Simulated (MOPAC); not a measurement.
# C8H16 (ethylcyclohexane): PM6-D3

Wanted: a structure relaxation of C8H16 (ethylcyclohexane). 

The results are computed with MOPAC 23.2.5.

10 further runs of the same task are left out: 10 set aside as unsound or not needed.

**1. The system as given**

C8H16 has 24 atoms, charge 0, and is taken as a singlet. As SMILES, `CCC1CCCCC1`. All atoms were displaced at random from a relaxed shape. This is a higher conformer, about 7 kJ/mol above the lowest found by a separate search. The run starts from this shape.

Some bond lengths: C1–C2 1.544 Å, C2–C3 1.530 Å, C3–C4 1.524 Å, C4–C5 1.533 Å, C5–C6 1.496 Å, C6–C7 1.510 Å, C3–C8 1.542 Å, C7–C8 1.525 Å, C1–H9 1.091 Å, C1–H10 1.104 Å, C1–H11 1.090 Å, C2–H12 1.098 Å, C2–H13 1.096 Å, C3–H14 1.090 Å, C4–H15 1.087 Å, C4–H16 1.094 Å. Some angles: C1–C2–C3 113.1°, C2–C3–C4 113.4°, C2–C3–C8 111.1°, C4–C3–C8 108.7°, C3–C4–C5 112.8°, C4–C5–C6 111.7°, C5–C6–C7 111.2°, C6–C7–C8 110.3°, C3–C8–C7 113.0°, C1–C2–H12 106.8°.

**2. A structure relaxation at PM6-D3**

The input, calc.mop:

```
CYCLES=300 PRECISE DISP GNORM=0.05 BONDS PM6-D3 AUX(PRECISION=6) THREADS=1
C8H16

C      2.665213 +1     0.928302 +1    -0.155709 +1
C      1.545833 +1     0.119243 +1     0.534942 +1
C      0.605685 +1    -0.570546 +1    -0.456211 +1
C     -0.253977 +1     0.403839 +1    -1.252294 +1
C     -1.343900 +1     1.065068 +1    -0.401236 +1
C     -2.208439 +1     0.049910 +1     0.276343 +1
C     -1.383808 +1    -0.894496 +1     1.117310 +1
C     -0.319792 +1    -1.573681 +1     0.261961 +1
H      3.194544 +1     0.273156 +1    -0.848787 +1
H      2.261431 +1     1.779972 +1    -0.731002 +1
H      3.356414 +1     1.309630 +1     0.595814 +1
H      0.996033 +1     0.821934 +1     1.175542 +1
H      2.008415 +1    -0.642262 +1     1.173766 +1
H      1.220349 +1    -1.118181 +1    -1.170488 +1
H     -0.756662 +1    -0.154253 +1    -2.037957 +1
H      0.363984 +1     1.175872 +1    -1.720763 +1
H     -0.863400 +1     1.725230 +1     0.367390 +1
H     -1.951650 +1     1.732723 +1    -1.027644 +1
H     -2.971028 +1     0.526242 +1     0.911568 +1
H     -2.756229 +1    -0.521419 +1    -0.484829 +1
H     -0.890985 +1    -0.344990 +1     1.913598 +1
H     -2.011586 +1    -1.654706 +1     1.561151 +1
H      0.276793 +1    -2.256146 +1     0.875544 +1
H     -0.818760 +1    -2.181930 +1    -0.481928 +1
```

The run is started by

```bash
$ mopac calc.mop
```

calc.out:

```text
MOPAC v23.2.5
PM6-D3 CALCULATION RESULTS

 *  PM6-D3     - CORRECT DISPERSION USING D3 METHOD
 *  PRECISE    - TIGHTER CRITERIA TO BE USED
 *  THREADS=1  - MULTI-THREADING NOT USED
 *  CYCLES=    - DO A MAXIMUM OF 300 STEPS
 *  GNORM      - EXIT WHEN GRADIENT NORM DROPS BELOW 0.050
 *  AUX        - OUTPUT AUXILIARY INFORMATION
 *  DISP       - PRINT DISPERSION AND HYDROGEN BOND ENERGIES
 *  BONDS      - FINAL BOND-ORDER MATRIX TO BE PRINTED
CYCLES=300 PRECISE DISP GNORM=0.05 BONDS PM6-D3 AUX(PRECISION=6) THREADS=1
 C8H16

   ATOM   CHEMICAL          X               Y               Z
  NUMBER   SYMBOL      (ANGSTROMS)     (ANGSTROMS)     (ANGSTROMS)

     1       C          2.66521300  *   0.92830200  *  -0.15570900  *
     2       C          1.54583300  *   0.11924300  *   0.53494200  *
     3       C          0.60568500  *  -0.57054600  *  -0.45621100  *
     4       C         -0.25397700  *   0.40383900  *  -1.25229400  *
     5       C         -1.34390000  *   1.06506800  *  -0.40123600  *
     6       C         -2.20843900  *   0.04991000  *   0.27634300  *
[... 16 lines of this table left out ...]
    23       H          0.27679300  *  -2.25614600  *   0.87554400  *
    24       H         -0.81876000  *  -2.18193000  *  -0.48192800  *

          CARTESIAN COORDINATES

    NO.       ATOM           X           Y           Z

     1         C          2.6652      0.9283     -0.1557
     2         C          1.5458      0.1192      0.5349
     3         C          0.6057     -0.5705     -0.4562
     4         C         -0.2540      0.4038     -1.2523
     5         C         -1.3439      1.0651     -0.4012
     6         C         -2.2084      0.0499      0.2763
[... 16 lines of this table left out ...]
    23         H          0.2768     -2.2561      0.8755
    24         H         -0.8188     -2.1819     -0.4819

           Empirical Formula: C8 H16  =    24 atoms

      MOLECULAR POINT GROUP   :   C1

      RHF CALCULATION, NO. OF DOUBLY OCCUPIED LEVELS = 24

          Geometry optimization using EF

          DIAGONAL MATRIX USED AS START HESSIAN

 CYCLE:     1 TIME:   0.016 TIME LEFT:  2.00D  GRAD.:    69.678 HEAT: -40.45099
 CYCLE:     2 TIME:   0.016 TIME LEFT:  2.00D  GRAD.:    45.937 HEAT: -42.57893
 CYCLE:     3 TIME:   0.016 TIME LEFT:  2.00D  GRAD.:    24.947 HEAT: -43.33747
 CYCLE:     4 TIME:   0.012 TIME LEFT:  2.00D  GRAD.:    22.766 HEAT: -43.50218
 CYCLE:     5 TIME:   0.008 TIME LEFT:  2.00D  GRAD.:    18.251 HEAT: -43.69530
 CYCLE:     6 TIME:   0.016 TIME LEFT:  2.00D  GRAD.:    15.962 HEAT: -43.77457
 CYCLE:     7 TIME:   0.016 TIME LEFT:  2.00D  GRAD.:     7.398 HEAT: -43.86498
 CYCLE:     8 TIME:   0.004 TIME LEFT:  2.00D  GRAD.:    11.773 HEAT: -43.86549
 CYCLE:     9 TIME:   0.008 TIME LEFT:  2.00D  GRAD.:     8.957 HEAT: -43.90630
 CYCLE:    10 TIME:   0.016 TIME LEFT:  2.00D  GRAD.:     3.798 HEAT: -43.93595
 CYCLE:    11 TIME:   0.012 TIME LEFT:  2.00D  GRAD.:     3.846 HEAT: -43.94156
 CYCLE:    12 TIME:   0.008 TIME LEFT:  2.00D  GRAD.:     2.670 HEAT: -43.95107
 CYCLE:    13 TIME:   0.008 TIME LEFT:  2.00D  GRAD.:     2.772 HEAT: -43.96002
 CYCLE:    14 TIME:   0.008 TIME LEFT:  2.00D  GRAD.:     7.488 HEAT: -43.96069
 CYCLE:    15 TIME:   0.008 TIME LEFT:  2.00D  GRAD.:     5.102 HEAT: -43.97405
 CYCLE:    16 TIME:   0.008 TIME LEFT:  2.00D  GRAD.:     3.720 HEAT: -43.98322
 CYCLE:    17 TIME:   0.008 TIME LEFT:  2.00D  GRAD.:     3.084 HEAT: -43.98671
 CYCLE:    18 TIME:   0.008 TIME LEFT:  2.00D  GRAD.:     2.042 HEAT: -43.99200
 CYCLE:    19 TIME:   0.008 TIME LEFT:  2.00D  GRAD.:     2.157 HEAT: -43.99501
 CYCLE:    20 TIME:   0.004 TIME LEFT:  2.00D  GRAD.:     1.558 HEAT: -43.99957
 CYCLE:    21 TIME:   0.008 TIME LEFT:  2.00D  GRAD.:     1.348 HEAT: -44.00393
 CYCLE:    22 TIME:   0.008 TIME LEFT:  2.00D  GRAD.:     1.694 HEAT: -44.00492
 CYCLE:    23 TIME:   0.008 TIME LEFT:  2.00D  GRAD.:     1.662 HEAT: -44.00600
 CYCLE:    24 TIME:   0.008 TIME LEFT:  2.00D  GRAD.:     0.858 HEAT: -44.00751
 CYCLE:    25 TIME:   0.008 TIME LEFT:  2.00D  GRAD.:     0.835 HEAT: -44.00848
 CYCLE:    26 TIME:   0.008 TIME LEFT:  2.00D  GRAD.:     0.988 HEAT: -44.00975
 CYCLE:    27 TIME:   0.008 TIME LEFT:  2.00D  GRAD.:     1.036 HEAT: -44.01078
 CYCLE:    28 TIME:   0.008 TIME LEFT:  2.00D  GRAD.:     0.765 HEAT: -44.01201
 CYCLE:    29 TIME:   0.008 TIME LEFT:  2.00D  GRAD.:     1.017 HEAT: -44.01374
 CYCLE:    30 TIME:   0.008 TIME LEFT:  2.00D  GRAD.:     1.218 HEAT: -44.01480
 CYCLE:    31 TIME:   0.008 TIME LEFT:  2.00D  GRAD.:     0.748 HEAT: -44.01578
 CYCLE:    32 TIME:   0.008 TIME LEFT:  2.00D  GRAD.:     0.812 HEAT: -44.01668
 CYCLE:    33 TIME:   0.008 TIME LEFT:  2.00D  GRAD.:     0.826 HEAT: -44.01768
 CYCLE:    34 TIME:   0.008 TIME LEFT:  2.00D  GRAD.:     0.736 HEAT: -44.01881
 CYCLE:    35 TIME:   0.008 TIME LEFT:  2.00D  GRAD.:     0.793 HEAT: -44.01988
 CYCLE:    36 TIME:   0.008 TIME LEFT:  2.00D  GRAD.:     1.030 HEAT: -44.02107
 CYCLE:    37 TIME:   0.008 TIME LEFT:  2.00D  GRAD.:     1.124 HEAT: -44.02225
 CYCLE:    38 TIME:   0.008 TIME LEFT:  2.00D  GRAD.:     0.775 HEAT: -44.02356
 CYCLE:    39 TIME:   0.008 TIME LEFT:  2.00D  GRAD.:     0.668 HEAT: -44.02485
 CYCLE:    40 TIME:   0.008 TIME LEFT:  2.00D  GRAD.:     0.706 HEAT: -44.02558
 CYCLE:    41 TIME:   0.008 TIME LEFT:  2.00D  GRAD.:     0.708 HEAT: -44.02650
 CYCLE:    42 TIME:   0.008 TIME LEFT:  2.00D  GRAD.:     0.768 HEAT: -44.02732
 CYCLE:    43 TIME:   0.008 TIME LEFT:  2.00D  GRAD.:     0.623 HEAT: -44.02812
 CYCLE:    44 TIME:   0.008 TIME LEFT:  2.00D  GRAD.:     0.558 HEAT: -44.02875
 CYCLE:    45 TIME:   0.008 TIME LEFT:  2.00D  GRAD.:     0.555 HEAT: -44.02930
 CYCLE:    46 TIME:   0.008 TIME LEFT:  2.00D  GRAD.:     0.479 HEAT: -44.02984
 CYCLE:    47 TIME:   0.008 TIME LEFT:  2.00D  GRAD.:     0.495 HEAT: -44.03031
 CYCLE:    48 TIME:   0.008 TIME LEFT:  2.00D  GRAD.:     0.640 HEAT: -44.03055
 CYCLE:    49 TIME:   0.008 TIME LEFT:  2.00D  GRAD.:     0.493 HEAT: -44.03084
 CYCLE:    50 TIME:   0.008 TIME LEFT:  2.00D  GRAD.:     0.524 HEAT: -44.03128
 CYCLE:    51 TIME:   0.008 TIME LEFT:  2.00D  GRAD.:     0.320 HEAT: -44.03144
 CYCLE:    52 TIME:   0.008 TIME LEFT:  2.00D  GRAD.:     0.359 HEAT: -44.03157
 CYCLE:    53 TIME:   0.008 TIME LEFT:  2.00D  GRAD.:     0.705 HEAT: -44.03148
 CYCLE:    54 TIME:   0.008 TIME LEFT:  2.00D  GRAD.:     0.325 HEAT: -44.03171
 CYCLE:    55 TIME:   0.008 TIME LEFT:  2.00D  GRAD.:     0.194 HEAT: -44.03183
 CYCLE:    56 TIME:   0.004 TIME LEFT:  2.00D  GRAD.:     0.236 HEAT: -44.03191
 CYCLE:    57 TIME:   0.008 TIME LEFT:  2.00D  GRAD.:     0.262 HEAT: -44.03217
 CYCLE:    58 TIME:   0.008 TIME LEFT:  2.00D  GRAD.:     0.288 HEAT: -44.03236
 CYCLE:    59 TIME:   0.008 TIME LEFT:  2.00D  GRAD.:     0.430 HEAT: -44.03248
 CYCLE:    60 TIME:   0.008 TIME LEFT:  2.00D  GRAD.:     1.626 HEAT: -44.03058
 CYCLE:    61 TIME:   0.008 TIME LEFT:  2.00D  GRAD.:     0.392 HEAT: -44.03276
 CYCLE:    62 TIME:   0.008 TIME LEFT:  2.00D  GRAD.:     0.217 HEAT: -44.03289
 CYCLE:    63 TIME:   0.008 TIME LEFT:  2.00D  GRAD.:     0.169 HEAT: -44.03301
 CYCLE:    64 TIME:   0.008 TIME LEFT:  2.00D  GRAD.:     0.237 HEAT: -44.03313
 CYCLE:    65 TIME:   0.008 TIME LEFT:  2.00D  GRAD.:     0.239 HEAT: -44.03322
 CYCLE:    66 TIME:   0.008 TIME LEFT:  2.00D  GRAD.:     0.194 HEAT: -44.03332
 CYCLE:    67 TIME:   0.008 TIME LEFT:  2.00D  GRAD.:     0.156 HEAT: -44.03338
 CYCLE:    68 TIME:   0.008 TIME LEFT:  2.00D  GRAD.:     0.204 HEAT: -44.03352
 CYCLE:    69 TIME:   0.008 TIME LEFT:  2.00D  GRAD.:     0.171 HEAT: -44.03356
 CYCLE:    70 TIME:   0.008 TIME LEFT:  2.00D  GRAD.:     0.137 HEAT: -44.03368
 CYCLE:    71 TIME:   0.008 TIME LEFT:  2.00D  GRAD.:     0.137 HEAT: -44.03375
 CYCLE:    72 TIME:   0.008 TIME LEFT:  2.00D  GRAD.:     0.203 HEAT: -44.03398
 CYCLE:    73 TIME:   0.008 TIME LEFT:  2.00D  GRAD.:     0.174 HEAT: -44.03403
 CYCLE:    74 TIME:   0.004 TIME LEFT:  2.00D  GRAD.:     0.221 HEAT: -44.03423
 CYCLE:    75 TIME:   0.008 TIME LEFT:  2.00D  GRAD.:     0.197 HEAT: -44.03431
 CYCLE:    76 TIME:   0.008 TIME LEFT:  2.00D  GRAD.:     0.269 HEAT: -44.03458
 CYCLE:    77 TIME:   0.008 TIME LEFT:  2.00D  GRAD.:     0.187 HEAT: -44.03463
 CYCLE:    78 TIME:   0.008 TIME LEFT:  2.00D  GRAD.:     0.228 HEAT: -44.03473
 CYCLE:    79 TIME:   0.008 TIME LEFT:  2.00D  GRAD.:     0.194 HEAT: -44.03481
 CYCLE:    80 TIME:   0.008 TIME LEFT:  2.00D  GRAD.:     0.218 HEAT: -44.03503
 CYCLE:    81 TIME:   0.008 TIME LEFT:  2.00D  GRAD.:     0.178 HEAT: -44.03508
 CYCLE:    82 TIME:   0.008 TIME LEFT:  2.00D  GRAD.:     0.347 HEAT: -44.03482
 CYCLE:    83 TIME:   0.008 TIME LEFT:  2.00D  GRAD.:     0.127 HEAT: -44.03516
 CYCLE:    84 TIME:   0.008 TIME LEFT:  2.00D  GRAD.:     0.121 HEAT: -44.03526
 CYCLE:    85 TIME:   0.008 TIME LEFT:  2.00D  GRAD.:     0.139 HEAT: -44.03539
 CYCLE:    86 TIME:   0.008 TIME LEFT:  2.00D  GRAD.:     0.161 HEAT: -44.03549
 CYCLE:    87 TIME:   0.008 TIME LEFT:  2.00D  GRAD.:     0.137 HEAT: -44.03552
 CYCLE:    88 TIME:   0.008 TIME LEFT:  2.00D  GRAD.:     0.269 HEAT: -44.03557
 CYCLE:    89 TIME:   0.008 TIME LEFT:  2.00D  GRAD.:     0.231 HEAT: -44.03558
 CYCLE:    90 TIME:   0.004 TIME LEFT:  2.00D  GRAD.:     0.137 HEAT: -44.03559
 CYCLE:    91 TIME:   0.008 TIME LEFT:  2.00D  GRAD.:     0.227 HEAT: -44.03561
 CYCLE:    92 TIME:   0.008 TIME LEFT:  2.00D  GRAD.:     0.104 HEAT: -44.03561
 CYCLE:    93 TIME:   0.008 TIME LEFT:  2.00D  GRAD.:     0.092 HEAT: -44.03562
 CYCLE:    94 TIME:   0.008 TIME LEFT:  2.00D  GRAD.:     0.265 HEAT: -44.03562
 CYCLE:    95 TIME:   0.008 TIME LEFT:  2.00D  GRAD.:     0.139 HEAT: -44.03563
 CYCLE:    96 TIME:   0.012 TIME LEFT:  2.00D  GRAD.:     2.254 HEAT: -44.02976
 CYCLE:    97 TIME:   0.008 TIME LEFT:  2.00D  GRAD.:     0.190 HEAT: -44.03560
 CYCLE:    98 TIME:   0.012 TIME LEFT:  2.00D  GRAD.:     0.063 HEAT: -44.03562
 CYCLE:    99 TIME:   0.004 TIME LEFT:  2.00D  GRAD.:     0.253 HEAT: -44.03562
 CYCLE:   100 TIME:   0.008 TIME LEFT:  2.00D  GRAD.:     1.448 HEAT: -44.03333
 CYCLE:   101 TIME:   0.008 TIME LEFT:  2.00D  GRAD.:     0.150 HEAT: -44.03561
 CYCLE:   102 TIME:   0.008 TIME LEFT:  2.00D  GRAD.:     0.059 HEAT: -44.03563
 CYCLE:   103 TIME:   0.012 TIME LEFT:  2.00D  GRAD.:     0.244 HEAT: -44.03564
 CYCLE:   104 TIME:   0.004 TIME LEFT:  2.00D  GRAD.:     1.645 HEAT: -44.03262
 CYCLE:   105 TIME:   0.008 TIME LEFT:  2.00D  GRAD.:     0.156 HEAT: -44.03561
 CYCLE:   106 TIME:   0.008 TIME LEFT:  2.00D  GRAD.:     0.082 HEAT: -44.03563

 HEAT OF FORMATION IS ESSENTIALLY STATIONARY

 -------------------------------------------------------------------------------
 CYCLES=300 PRECISE DISP GNORM=0.05 BONDS PM6-D3 AUX(PRECISION=6) THREADS=1
 C8H16

     GEOMETRY OPTIMISED USING EIGENVECTOR FOLLOWING (EF).
     SCF FIELD WAS ACHIEVED

                              PM6-D3 CALCULATION

          FINAL HEAT OF FORMATION =        -44.03563 KCAL/MOL =    -184.24507 KJ/MOL

          TOTAL ENERGY            =     -27640.48563 KCAL/MOL = ELECTRONIC ENERGY + CORE-CORE REPULSION
          ENERGY OF ATOMS         =      27603.42057 KCAL/MOL
                              SUM =        -37.06506 KCAL/MOL
          DISPERSION ENERGY       =         -6.97057 KCAL/MOL
                              SUM =        -44.03563 KCAL/MOL = FINAL HEAT OF FORMATION

          TOTAL ENERGY            =      -1198.60490 EV
          ELECTRONIC ENERGY       =      -6834.32321 EV
          CORE-CORE REPULSION     =       5635.71831 EV
          COSMO AREA              =        165.13 SQUARE ANGSTROMS
          COSMO VOLUME            =        170.42 CUBIC ANGSTROMS

          GRADIENT NORM           =          0.08173          =       0.01668 PER ATOM
          IONIZATION POTENTIAL    =         10.552683 EV
          HOMO LUMO ENERGIES (EV) =        -10.553  4.155
          NO. OF FILLED LEVELS    =         24
          MOLECULAR WEIGHT        =        112.2144         POINT GROUP:  C1

          MOLECULAR DIMENSIONS (Angstroms)

            Atom       Atom       Distance
            H    20    H    11     6.49730
            H    23    H    18     4.84282
            H    15    H    21     3.70655

          SCF CALCULATIONS        =        115

          WALL-CLOCK TIME         =      0.887 SECONDS
          COMPUTATION TIME        =      0.885 SECONDS

   ATOM   CHEMICAL          X               Y               Z
  NUMBER   SYMBOL      (ANGSTROMS)     (ANGSTROMS)     (ANGSTROMS)

     1       C          2.67048862  *   0.89504430  *  -0.15707999  *
     2       C          1.53388257  *   0.14742080  *   0.53615871  *
     3       C          0.60180701  *  -0.56703008  *  -0.46388883  *
     4       C         -0.26500162  *   0.42683579  *  -1.26520224  *
     5       C         -1.34264129  *   1.09548748  *  -0.40102087  *
     6       C         -2.22558762  *   0.04950102  *   0.29332426  *
[... 16 lines of this table left out ...]
    23       H          0.31416981  *  -2.27096588  *   0.87465821  *
    24       H         -0.78993534  *  -2.23294311  *  -0.50440858  *

                             CARTESIAN COORDINATES

   1    C        2.670488621     0.895044297    -0.157079994
   2    C        1.533882566     0.147420803     0.536158711
   3    C        0.601807007    -0.567030077    -0.463888825
   4    C       -0.265001620     0.426835794    -1.265202242
   5    C       -1.342641293     1.095487482    -0.401020870
   6    C       -2.225587618     0.049501020     0.293324259
[... 16 lines of this table left out ...]
  23    H        0.314169814    -2.270965875     0.874658214
  24    H       -0.789935340    -2.232943109    -0.504408579

           Empirical Formula: C8 H16  =    24 atoms

      MOLECULAR POINT GROUP   :   C1

                  EIGENVALUES
 -29.62245 -27.15897 -25.73640 -24.93861 -21.72585 -20.85638 -20.46603 -17.91359
 -16.31840 -15.40528 -14.92870 -14.54571 -14.12957 -13.61367 -12.95403 -12.74422
 -12.67779 -12.21889 -11.71486 -11.57060 -11.40237 -10.68169 -10.60656 -10.55268
   4.15490   4.25300   4.40890   4.48401   4.74483   4.80603   4.93135   5.25124
   5.78327   5.96557   6.00184   6.02313   6.06677   6.18143   6.28156   6.34828
   6.41628   6.57050   6.63463   6.73680   6.75424   6.76438   6.96893   7.06403

              NET ATOMIC CHARGES AND DIPOLE CONTRIBUTIONS

  ATOM NO.   TYPE          CHARGE      No. of ELECS.   s-Pop       p-Pop
    1          C          -0.460341        4.4603     1.08210     3.37825
    2          C          -0.251832        4.2518     1.08621     3.16562
    3          C          -0.043735        4.0437     1.08990     2.95384
    4          C          -0.279080        4.2791     1.09120     3.18788
    5          C          -0.242963        4.2430     1.08512     3.15785
    6          C          -0.253518        4.2535     1.08628     3.16723
[... 16 lines of this table left out ...]
   23          H           0.125799        0.8742     0.87420
   24          H           0.131001        0.8690     0.86900
 DIPOLE           X         Y         Z       TOTAL
 POINT-CHG.    -0.004    -0.031    -0.016     0.035
 HYBRID         0.019     0.055    -0.005     0.058
 SUM            0.015     0.024    -0.021     0.035

          ATOMIC ORBITAL ELECTRON POPULATIONS

     Atom    s        px        py        pz
    1  C   1.08210   1.09574   1.13875   1.14375
    2  C   1.08621   1.02083   1.09200   1.05279
    3  C   1.08990   0.97569   0.97810   1.00005
    4  C   1.09120   1.05052   1.08092   1.05645
    5  C   1.08512   1.03975   1.03855   1.07955
    6  C   1.08628   1.04100   1.04271   1.08352
    7  C   1.08487   1.04231   1.06621   1.04815
    8  C   1.09228   1.05318   1.05251   1.08927
    9  H   0.85613
   10  H   0.85388
   11  H   0.85794
   12  H   0.86498
   13  H   0.87393
   14  H   0.89092
   15  H   0.87183
   16  H   0.87243
   17  H   0.87047
   18  H   0.88103
   19  H   0.87940
   20  H   0.87124
   21  H   0.87144
   22  H   0.88093
   23  H   0.87420
   24  H   0.86900

          BONDING CONTRIBUTION OF EACH M.O.

  1.9492  1.9713  1.9614  1.9662  1.9812  1.9698  1.9674  1.9573  1.9784  1.9426
  1.9511  1.9633  1.9368  1.9848  1.9924  2.0007  1.9745  2.0025  1.9724  1.9847
  1.9899  2.0148  2.0221  2.0113 -1.9653 -1.9635 -1.9614 -1.9649 -2.0012 -2.0050
 -1.9918 -2.0142 -1.9591 -1.9704 -1.9726 -1.9795 -1.9706 -1.9825 -1.9954 -1.9916
 -1.9969 -1.9818 -1.9720 -1.9677 -1.9692 -1.9663 -1.9666 -1.9365

            (VALENCIES)   BOND ORDERS

     1  C     (3.934)     2  C 1.006     9  H 0.973    11  H 0.973    10  H 0.971

     2  C     (3.962)     1  C 1.006     3  C 0.995    13  H 0.973    12  H 0.970

     3  C     (3.979)     4  C 0.996     2  C 0.995     8  C 0.994    14  H 0.972

[... 39 lines of this table left out ...]

    24  H     (0.983)     8  C 0.972

 *                    *
 * JOB ENDED NORMALLY *
 *                    *

 TOTAL JOB TIME:             0.89 SECONDS

 == MOPAC DONE ==
```

Wall time 0.93 s (1 thread of Arm Neoverse N1, shared host).

Step by step:

```csv
step,energy from the first frame kept (eV),largest force (eV/Å)
0,0.0000,1.4899
5,-0.1441,0.3359
10,-0.1514,0.0587
15,-0.1532,0.0642
20,-0.1541,0.0337
25,-0.1543,0.0195
30,-0.1546,0.0104
35,-0.1548,0.0212
40,-0.1550,0.0123
45,-0.1552,0.0080
50,-0.1553,0.0073
55,-0.1553,0.0050
60,-0.1553,0.0098
65,-0.1553,0.0037
70,-0.1554,0.0027
75,-0.1554,0.0045
80,-0.1554,0.0030
85,-0.1554,0.0033
90,-0.1554,0.0070
95,-0.1552,0.0653
100,-0.1554,0.0045
105,-0.1554,0.0021
```

After the run. Some bond lengths: C1–C2 1.527 Å, C2–C3 1.542 Å, C3–C4 1.543 Å, C4–C5 1.535 Å, C5–C6 1.535 Å, C6–C7 1.535 Å, C3–C8 1.544 Å, C7–C8 1.535 Å, C1–H9 1.096 Å, C1–H10 1.096 Å, C1–H11 1.095 Å, C2–H12 1.107 Å, C2–H13 1.107 Å, C3–H14 1.119 Å, C4–H15 1.107 Å, C4–H16 1.106 Å. Some angles: C1–C2–C3 112.5°, C2–C3–C4 112.2°, C2–C3–C8 111.0°, C4–C3–C8 110.0°, C3–C4–C5 112.5°, C4–C5–C6 111.2°, C5–C6–C7 110.9°, C6–C7–C8 111.1°, C3–C8–C7 112.4°, C1–C2–H12 109.9°.

**3. Results**

At PM6-D3:

| quantity | value |
| --- | --- |
| total energy at the end | -44.04792 Eh |
| dipole moment | 0.04 D |
| HOMO energy | -10.55 eV |
| LUMO energy | 4.16 eV |
| HOMO–LUMO gap | 14.71 eV |
| dispersion energy | -29.16 kJ/mol |
| heat of formation | -44.0 kcal/mol |

What this shows: At the final geometry: Some bond lengths: C1–C2 1.527 Å, C2–C3 1.542 Å, C3–C4 1.543 Å, C4–C5 1.535 Å, C5–C6 1.535 Å, C6–C7 1.535 Å, C3–C8 1.544 Å, C7–C8 1.535 Å, C1–H9 1.096 Å, C1–H10 1.096 Å, C1–H11 1.095 Å, C2–H12 1.107 Å, C2–H13 1.107 Å, C3–H14 1.119 Å, C4–H15 1.107 Å, C4–H16 1.106 Å. Some angles: C1–C2–C3 112.5°, C2–C3–C4 112.2°, C2–C3–C8 111.0°, C4–C3–C8 110.0°, C3–C4–C5 112.5°, C4–C5–C6 111.2°, C5–C6–C7 110.9°, C6–C7–C8 111.1°, C3–C8–C7 112.4°, C1–C2–H12 109.9°. The optimisation took 105 steps and changed the energy by -0.155 eV.
